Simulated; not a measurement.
# Y3Os: one candidate structure, part 2 of 2

Aim: relax Y3Os from this start, BiF3 (D0_3) type (Fm-3m, No. 225), and see where it ends.

DFT PBE, scalar-relativistic, plane waves, PAW.

## 4. Relaxing cell and atoms

Input file input.yaml:

```yaml
crystal:
  lattice:
    - [0.0, 3.6443109581, 3.6443109581]
    - [3.6443109581, 0.0, 3.6443109581]
    - [3.6443109581, 3.6443109581, 0.0]
  atoms:
    - { symbol: "Y", position: [0.5, 0.5, 0.5] }
    - { symbol: "Y", position: [0.25, 0.25, 0.25] }
    - { symbol: "Y", position: [0.75, 0.75, 0.75] }
    - { symbol: Os, position: [0.0, 0.0, 0.0] }
basis:
  ecutwfc: 420
kpoints:
  mp_grid: { grid: [12, 12, 12] }
hamiltonian:
  xc: pbe
scf:
  occupations: { method: gaussian, width: 0.1 }
output:
  forces: true
  stress: true
  eigenvalues: true
relax:
  adjacent_minimum: "off"
  f_tol: 0.01
  max_steps: 80
  cell: { stress_tol: 0.05 }
```

Launch:

```
$ dft run input.yaml --threads 1 --pin off --max-ram 2560MiB --backend cpu --events-out ev --progress --plain --runs-dir out
```

Standard output:

```text
Warning: RAYON_NUM_THREADS=1 ignored (pool sized by the plan → 1); use --threads N
Engine: dft, aarch64-unknown-linux-gnu
Pseudopotentials: kind: paw
Pseudopotential: Y, paw, valence charge 11, recommended cutoff 420 eV (normal), Y.paw
Pseudopotential: Os, paw, valence charge 16, recommended cutoff 420 eV (normal), Os.paw
Functional definition: PBE
  parameter kappa = 0.804
  parameter beta = 0.06672455060314922
  exchange = pbe_x(kappa = kappa, mu = beta*pi^2/3)
  correlation = pbe_c(beta = beta)
Crystal: 4 atoms, lattice volume = 96.800 Å³
Basis set: ecut = 420 eV, 1917 PW (Γ), exchange–correlation on 72×72×72 points (8 copies of the dense FFT grid, shifted against one another)
Bands: 30, of which v1, the nominal top of the filled ones, is band 25 counted from 1 (24 counted from 0)
Symmetry: 48 space group operations
Space group: Fm-3m (ITA 225), of the structure as read, at distance tolerance 4.6e-5 Å
k-points: 72 of 1728
Non-local potential: Y, projectors of the file, l = 0: 3, l = 1: 2, l = 2: 2, l = 3: 1
Non-local potential: Os, projectors of the file, l = 0: 3, l = 1: 2, l = 2: 2, l = 3: 1
PAW form: soft (Blöchl's): semilocal exchange-correlation on the pseudo side does not see the compensation charge
PAW one-centre angular grid: Y, 590 points (default); XC on 64 Gauss nodes
PAW one-centre angular grid: Os, 590 points (default); XC on 64 Gauss nodes
Initial density: superposition of atomic densities (neutral atoms: chi_scale 0, normalization atom), corrected by the library's trained network
Initial wavefunctions: pseudopotential atomic-orbital guess
Functional: x = pbe(κ = 0.804, μ = 0.2195149727645171), c = pbe(β = 0.06672455060314922)
SCF iter   1: F=—  HF=-22929.941851 eV  |F-HF|=—  |Δ(HF+E_count)|=         —  Δρ=7.44e-3  dr2=5.27e-2  ethr=1.77e-3  ⟨swp⟩=4.3  Hψ=7559  notcnv=0
preconditioner: auto → Kerker (q_TF=auto, 2.436 Å⁻¹)  [metal: Δε(μ)=0.010 eV  Ē_g=2.907 eV  σ=0.100 eV  W_gap=0.06  n_scr=14 (ndim 8)  ℏωp=15.6 eV  f_vac=0.000  D(μ)=4.60/eV (n_scr^D=50)]
SCF iter   2: F=—  HF=-22929.938039 eV  |F-HF|=—  |Δ(HF+E_count)|=   3.81e-3  Δρ=4.28e-3  dr2=1.65e-2  ethr=1.08e-4  ⟨swp⟩=1.0  Hψ=2736  notcnv=0
SCF iter   3: F=—  HF=-22929.936422 eV  |F-HF|=—  |Δ(HF+E_count)|=   1.62e-3  Δρ=6.93e-4  dr2=5.81e-4  ethr=3.37e-5  ⟨swp⟩=2.0  Hψ=2652  notcnv=0
SCF iter   4: F=—  HF=-22929.936459 eV  |F-HF|=—  |Δ(HF+E_count)|=   3.68e-5  Δρ=1.14e-4  dr2=1.02e-5  ethr=1.19e-6  ⟨swp⟩=2.0  Hψ=2674  notcnv=0
SCF iter   5: F=—  HF=-22929.936468 eV  |F-HF|=—  |Δ(HF+E_count)|=   9.45e-6  Δρ=2.70e-5  dr2=9.05e-7  ethr=2.08e-8  ⟨swp⟩=3.0  Hψ=4194  notcnv=0
SCF iter   6: F=-22929.936468 eV  HF=-22929.936468 eV  |F-HF|=1.13e-10  |Δ(HF+E_count)|=   3.87e-8  Δρ=2.89e-6  dr2=6.95e-9  ethr=2.04e-10  ⟨swp⟩=6.2  Hψ=8624  notcnv=0
SCF 1 converged in 6 iterations: F = -22929.936468 eV  dr2 = 6.95e-9
relax step   1: F+E_penalty+E_count = -22929.93646807 eV  Δ(F+E_penalty+E_count) = +0.000e0 eV  max|allowed force component| = 1.908e-17 eV/Å  Δτ_max = 0.0000 Å  P = -0.351 GPa  Ω = 96.800 Å³  (6 SCF iters, dr2 threshold 1.00e-7 eV, accepted)
Crystal: 4 atoms, lattice volume = 95.973 Å³
Basis set: ecut = 420 eV, 1893 PW (Γ), exchange–correlation on 72×72×72 points (8 copies of the dense FFT grid, shifted against one another)
Initial density: handed on by an earlier stage of this run
Initial wavefunctions: those handed on with the density
iter 1 solved again at ethr=1.01e-5 eV; its pass at ethr=3.10e-3 eV (dr2=4.96e-3 eV) is discarded
SCF iter   1: F=—  HF=-22929.937158 eV  |F-HF|=—  |Δ(HF+E_count)|=         —  Δρ=1.42e-3  dr2=5.35e-3  ethr=1.01e-5  ⟨swp⟩=1.0  Hψ=8566  notcnv=0
preconditioner: auto → Kerker (q_TF=auto, 2.439 Å⁻¹)  [metal: Δε(μ)=0.002 eV  Ē_g=2.912 eV  σ=0.100 eV  W_gap=0.01  n_scr=14 (ndim 8)  ℏωp=15.6 eV  f_vac=0.000  D(μ)=5.03/eV (n_scr^D=58)]
SCF iter   2: F=—  HF=-22929.936745 eV  |F-HF|=—  |Δ(HF+E_count)|=   4.13e-4  Δρ=5.69e-4  dr2=8.44e-4  ethr=1.01e-5  ⟨swp⟩=1.1  Hψ=2167  notcnv=0
SCF iter   3: F=—  HF=-22929.936677 eV  |F-HF|=—  |Δ(HF+E_count)|=   6.80e-5  Δρ=8.37e-5  dr2=4.72e-6  ethr=1.72e-6  ⟨swp⟩=2.0  Hψ=2400  notcnv=0
SCF iter   4: F=—  HF=-22929.936679 eV  |F-HF|=—  |Δ(HF+E_count)|=   1.37e-6  Δρ=2.23e-5  dr2=4.70e-7  ethr=9.63e-9  ⟨swp⟩=2.0  Hψ=3860  notcnv=0
iter 5 did not close the SCF: its close was put off for the readings that it lacked (scf_convergence_deferred on its scf_iter line)
SCF iter   5: F=-22929.936679 eV  HF=-22929.936679 eV  |F-HF|=5.70e-8  |Δ(HF+E_count)|=   2.17e-8  Δρ=6.85e-6  dr2=9.02e-8  ethr=9.60e-10  ⟨swp⟩=2.0  Hψ=3802  notcnv=0
SCF iter   6: F=-22929.936679 eV  HF=-22929.936679 eV  |F-HF|=4.11e-9  |Δ(HF+E_count)|=   1.40e-9  Δρ=1.86e-6  dr2=6.65e-9  ethr=1.84e-10  ⟨swp⟩=2.0  Hψ=6101  notcnv=0
SCF 2 converged in 6 iterations: F = -22929.936679 eV  dr2 = 6.65e-9
relax step   2: F+E_penalty+E_count = -22929.93667873 eV  Δ(F+E_penalty+E_count) = -2.107e-4 eV  max|allowed force component| = 8.442e-17 eV/Å  Δτ_max = 0.0000 Å  P = +0.300 GPa  Ω = 95.973 Å³  energy of the carried Pulay correction = +6.581e-5 eV  (6 SCF iters, dr2 threshold 3.09e-7 eV, accepted)
Crystal: 4 atoms, lattice volume = 96.352 Å³
iter 1 solved again at ethr=2.10e-6 eV; its pass at ethr=3.10e-3 eV (dr2=1.03e-3 eV) is discarded
SCF iter   1: F=—  HF=-22929.937100 eV  |F-HF|=—  |Δ(HF+E_count)|=         —  Δρ=6.55e-4  dr2=1.14e-3  ethr=2.10e-6  ⟨swp⟩=1.0  Hψ=8550  notcnv=0
preconditioner: auto → Kerker (q_TF=auto, 2.438 Å⁻¹)  [metal: Δε(μ)=0.006 eV  Ē_g=2.911 eV  σ=0.100 eV  W_gap=0.04  n_scr=14 (ndim 8)  ℏωp=15.6 eV  f_vac=0.000  D(μ)=4.84/eV (n_scr^D=58)]
SCF iter   2: F=—  HF=-22929.937010 eV  |F-HF|=—  |Δ(HF+E_count)|=   8.90e-5  Δρ=2.60e-4  dr2=1.78e-4  ethr=2.10e-6  ⟨swp⟩=1.2  Hψ=2171  notcnv=0
SCF iter   3: F=—  HF=-22929.936999 eV  |F-HF|=—  |Δ(HF+E_count)|=   1.11e-5  Δρ=3.80e-5  dr2=9.62e-7  ethr=3.64e-7  ⟨swp⟩=2.0  Hψ=2400  notcnv=0
iter 4 did not close the SCF: its close was put off for the readings that it lacked (scf_convergence_deferred on its scf_iter line)
SCF iter   4: F=-22929.937000 eV  HF=-22929.937000 eV  |F-HF|=6.20e-8  |Δ(HF+E_count)|=   3.86e-7  Δρ=1.03e-5  dr2=1.09e-7  ethr=1.96e-9  ⟨swp⟩=2.0  Hψ=3859  notcnv=0
iter 5 did not close the SCF: its close was put off for the readings that it lacked (scf_convergence_deferred on its scf_iter line)
SCF iter   5: F=-22929.937000 eV  HF=-22929.937000 eV  |F-HF|=1.40e-8  |Δ(HF+E_count)|=   3.72e-9  Δρ=3.23e-6  dr2=2.07e-8  ethr=2.22e-10  ⟨swp⟩=2.1  Hψ=3796  notcnv=0
SCF iter   6: F=-22929.937000 eV  HF=-22929.937000 eV  |F-HF|=8.62e-10  |Δ(HF+E_count)|=  5.97e-10  Δρ=8.26e-7  dr2=1.32e-9  ethr=4.22e-11  ⟨swp⟩=1.4  Hψ=4736  notcnv=0
SCF 3 converged in 6 iterations: F = -22929.937000 eV  dr2 = 1.32e-9
relax step   3: F+E_penalty+E_count = -22929.93699975 eV  Δ(F+E_penalty+E_count) = -3.210e-4 eV  max|allowed force component| = 3.469e-17 eV/Å  Δτ_max = 0.0000 Å  P = -0.002 GPa  Ω = 96.352 Å³  energy of the carried Pulay correction = +3.559e-5 eV  (6 SCF iters, dr2 threshold 2.24e-7 eV, accepted)
Initial wavefunctions: pseudopotential atomic-orbital guess (no wavefunctions were taken with the density)
iter 1 solved again at ethr=9.25e-8 eV; its pass at ethr=3.10e-3 eV (dr2=4.53e-5 eV) is discarded
SCF iter   1: F=—  HF=-22929.936958 eV  |F-HF|=—  |Δ(HF+E_count)|=         —  Δρ=5.51e-6  dr2=9.11e-9  ethr=9.25e-8  ⟨swp⟩=3.1  Hψ=12981  notcnv=0
eigensolver tolerance schedule: the retry pair's looser diagonalisation over-reported the residual by 4972.76 of it (diagonalisation noise at 0.17 of the residual, at the tolerance the schedule requests for it); recorded, not acted on — ethr = c·dr2/N_el stays at c = 1.0e-1
preconditioner: auto → Kerker (q_TF=auto, 2.438 Å⁻¹)  [metal: Δε(μ)=0.005 eV  Ē_g=2.908 eV  σ=0.100 eV  W_gap=0.03  n_scr=14 (ndim 8)  ℏωp=15.6 eV  f_vac=0.000  D(μ)=4.89/eV (n_scr^D=58)]
SCF iter   2: F=—  HF=-22929.936962 eV  |F-HF|=—  |Δ(HF+E_count)|=   4.18e-6  Δρ=2.78e-6  dr2=1.52e-9  ethr=1.86e-11  ⟨swp⟩=2.9  Hψ=4554  notcnv=0
SCF iter   3: F=—  HF=-22929.936962 eV  |F-HF|=—  |Δ(HF+E_count)|=  2.91e-11  Δρ=1.23e-6  dr2=3.05e-10  ethr=3.10e-12  ⟨swp⟩=2.3  Hψ=2705  notcnv=0
iter 4 did not close the SCF: its close was put off for the readings that it lacked (scf_convergence_deferred on its scf_iter line)
SCF iter   4: F=-22929.936962 eV  HF=-22929.936962 eV  |F-HF|=0.00e0  |Δ(HF+E_count)|=  4.00e-11  Δρ=1.04e-7  dr2=8.53e-12  ethr=1.00e-12  ⟨swp⟩=2.8  Hψ=3930  notcnv=0
iter 5 did not close the SCF: its close was put off for the readings that it lacked (scf_convergence_deferred on its scf_iter line)
SCF iter   5: F=-22929.936962 eV  HF=-22929.936962 eV  |F-HF|=1.09e-11  |Δ(HF+E_count)|=    0.00e0  Δρ=3.32e-8  dr2=1.41e-12  ethr=1.00e-12  ⟨swp⟩=1.0  Hψ=2160  notcnv=0
iter 6 did not close the SCF: its close was put off for the readings that it lacked (scf_convergence_deferred on its scf_iter line)
SCF iter   6: F=-22929.936962 eV  HF=-22929.936962 eV  |F-HF|=3.64e-12  |Δ(HF+E_count)|=    0.00e0  Δρ=8.33e-9  dr2=1.08e-13  ethr=1.00e-12  ⟨swp⟩=1.0  Hψ=2160  notcnv=0
iter 7 did not close the SCF: its close was put off for the readings that it lacked (scf_convergence_deferred on its scf_iter line)
SCF iter   7: F=-22929.936962 eV  HF=-22929.936962 eV  |F-HF|=1.09e-11  |Δ(HF+E_count)|=  7.28e-12  Δρ=2.93e-9  dr2=1.00e-14  ethr=1.00e-12  ⟨swp⟩=1.0  Hψ=2160  notcnv=0
SCF iter   8: F=-22929.936962 eV  HF=-22929.936962 eV  |F-HF|=0.00e0  |Δ(HF+E_count)|=  3.64e-12  Δρ=1.14e-9  dr2=1.43e-15  ethr=1.00e-12  ⟨swp⟩=1.0  Hψ=4608  notcnv=0
SCF 4 converged in 8 iterations: F = -22929.936962 eV  dr2 = 1.43e-15
relax step   4: F+E_penalty+E_count = -22929.93696225 eV  Δ(F+E_penalty+E_count) = +3.750e-5 eV  max|allowed force component| = 2.544e-17 eV/Å  Δτ_max = 0.0000 Å  P = -0.001 GPa  Ω = 96.352 Å³  stress off target by 1.35e-3 GPa  SCF on the basis re-selected at this cell (its energy is not comparable with the rows above)  (8 SCF iters)
basis re-selected at this cell: Δ(F+E_penalty+E_count) = +3.750e-5 eV, ΔP = +0.000 GPa vs the last step (what re-selecting the basis moved, of the pressure what is left beyond the Pulay correction that the steps carried, after the strain that the cell walked since its last selection, with what the two solves' SCF thresholds leave and, on support functions, any second-order correction that the steps lacked; it is no measure of the basis error at this ecutwfc). This SCF's stress stands 1.35e-3 GPa from its target on what of the cell is left free (relax.cell.stress_tol is 5.00e-2 GPa) and its largest allowed force component is 2.54e-17 eV/Å (relax.f_tol is 1.00e-2 eV/Å): within both
SCF converged after 8 iterations
Free energy (F): -22929.936962 eV
Harris-Foulkes:  -22929.936962 eV  (|F-HF|=0.00e0)
Internal energy: -22929.912521 eV  (E = F + TS)
E sigma→0 (E₀):  -22929.924742 eV
Entropy (-TS):   -0.024441 eV (-6.110 meV/atom)
Fermi energy:    13.418986 eV
--- Per-component energies (eV) ---
  E_band       = -470.265036
  E_kinetic    = 1481.349512
  E_local      = -2938.719733  (includes V_loc(G=0)·N_el)
  E_nonlocal   = 148.517364
  E_hartree    = 1045.237979
  E_xc         = -787.801317
  E_vxc        = -882.676995  (∫ρ·V_xc dr)
  E_paw        = -17487.743835  (= ΣΔE_a)
  E_vpaw       = -369.211084  (= ΣTr[D̂ρ^β])
  E_aug_tail   = -0.000058  (compensation charges beyond the density's cutoff)
  E_ewald      = -4390.752434
  E_smearing   = -0.024441  (= −TS)
  E_closure    = 0.000000  (closes the sum)
  Σ components = -22929.936962   (vs F -22929.936962, Δ=0.00e0)
--- Forces (eV/Å), atoms counted from 1 ---
  atom   1  Y      0.00000000    -0.00000000     0.00000000
  atom   2  Y      0.00000000    -0.00000000    -0.00000000
  atom   3  Y      0.00000000     0.00000000     0.00000000
  atom   4  Os    -0.00000000     0.00000000     0.00000000
  max |Σ_I F_I| component: 4.63e-17 eV/Å
--- Stress (GPa, compression-positive) ---
       -0.001355       0.000000       0.000000
        0.000000      -0.001355       0.000000
        0.000000       0.000000      -0.001355
  P = ⅓ Tr σ = -0.0014 GPa (-0.014 kbar)
--- Band table (eV; the first three rows and the last of 72) ---
  k-point 0: bands = ["-71.8058", "-31.1889", "-31.1889", "-31.1889", "-29.5033", "-28.6989", "-28.6670", "-9.6700", "-9.6700", "-9.6700", "-8.9024", "-8.9024", "-8.9024", "-8.5531", "-8.5531", "-8.5531", "7.6884", "10.6282", "10.6282", "12.0257", "12.0257", "12.0257", "13.0235", "13.0235", "13.0235", "14.4565", "14.4565", "14.4565", "15.0976", "15.0976"]
  k-point 1: bands = ["-71.8058", "-31.1890", "-31.1889", "-31.1889", "-29.5021", "-28.6991", "-28.6680", "-9.6748", "-9.6748", "-9.6740", "-8.8949", "-8.8949", "-8.8836", "-8.5690", "-8.5555", "-8.5555", "7.7766", "10.6815", "10.6815", "11.9477", "12.0174", "12.0174", "12.9277", "13.0096", "13.0096", "14.4158", "14.4158", "14.4942", "15.1345", "15.1345"]
  k-point 2: bands = ["-71.8058", "-31.1894", "-31.1889", "-31.1889", "-29.4987", "-28.6995", "-28.6708", "-9.6875", "-9.6875", "-9.6825", "-8.8743", "-8.8743", "-8.8351", "-8.6121", "-8.5626", "-8.5626", "8.0316", "10.8365", "10.8365", "11.7707", "12.0003", "12.0003", "12.6642", "12.9672", "12.9672", "14.2769", "14.2769", "14.5756", "15.2598", "15.2598"]
  k-point 71: bands = ["-71.8058", "-31.1902", "-31.1902", "-31.1891", "-29.4793", "-28.6947", "-28.6947", "-9.8233", "-9.6930", "-9.6930", "-8.9367", "-8.6672", "-8.6466", "-8.6466", "-8.6328", "-8.6313", "9.9325", "10.9154", "10.9533", "10.9533", "12.1402", "12.1437", "12.7918", "12.7918", "13.2887", "13.9025", "13.9619", "13.9619", "14.8170", "15.8720"]
--- Relaxed structure (3 steps of the walk, 3 accepted, 1 SCFs on fresh bases) ---
  F+E_penalty+E_count = -22929.93696225 eV   max|allowed force component| = 2.544e-17 eV/Å   (the final SCF, on the basis selected at the relaxed cell)
  cell:  # Å, volume = 96.3517 Å³
    - [-2.866146768503769e-35, 3.6386742593316925, 3.6386742593316925]
    - [3.6386742593316925, -3.1527614453541454e-34, 3.6386742593316925]
    - [3.6386742593316925, 3.6386742593316925, -5.6049092361851485e-34]
  atoms:
    - { symbol: Y, position: [0.5, 0.5, 0.5] }
    - { symbol: Y, position: [0.25, 0.25, 0.25] }
    - { symbol: Y, position: [0.75, 0.75, 0.75] }
    - { symbol: Os, position: [-1.4691350431129512e-35, 2.1675762931174677e-36, 2.5357202032183727e-35] }
```

Run time: 53 s. Hardware: 1 thread of Arm Neoverse V1, shared host; peak memory 0.47 GiB.

The steps of the relaxation:

```
step  E - E(step 1) (eV/cell)  largest force component (eV/Å)  pressure (GPa)  volume (Å³)
   1                   0.0000                          0.0000           -0.35        96.80
   2                  -0.0002                          0.0000            0.30        95.97
   3                  -0.0005                          0.0000            0.00        96.35
   4                  -0.0005                          0.0000            0.00        96.35
```

Step 1 is the start. Step 4 repeats the geometry before it on a plane-wave basis chosen anew for that cell, so its energy need not be comparable with the rows above.

Lengths and angles in the start's conventional setting:

|  | before | after | change |
| --- | --- | --- | --- |
| a (Å) | 7.289 | 7.277 | -0.2 % |
| b (Å) | 7.289 | 7.277 | -0.2 % |
| c (Å) | 7.289 | 7.277 | -0.2 % |
| volume (Å³/atom) | 24.20 | 24.09 | -0.5 % |
| shortest distance (Å) | 3.156 | 3.151 | -0.2 % |
| space group (0.01 Å) | Fm-3m | Fm-3m | same |

Forces and stress were held to the start's 48 operations: a distortion of lower symmetry was not tested.

## 5. Results

The summary covers parts 1 to 2. Changes of volume or cell count from the first structure of part 1.

Formation energies count from the elements, computed with the same settings in runs not shown here.

| quantity | value |
| --- | --- |
| cell (conventional) | a = 7.277 Å, b = 7.277 Å, c = 7.277 Å, α = 90.00°, β = 90.00°, γ = 90.00° |
| space group | Fm-3m (No. 225) |
| volume | 24.09 Å³/atom |
| gap on the mesh | none (metal) |
| formation energy from the elements | +0.158 eV/atom |

What this shows: The space group stayed Fm-3m, and from the first guess the volume went from 28.73 to 24.09 Å³/atom. The formation energy of +0.16 eV/atom is positive, so the elements lie lower than this structure; another structure of the compound can lie lower. The runs treat Os without spin-orbit coupling.
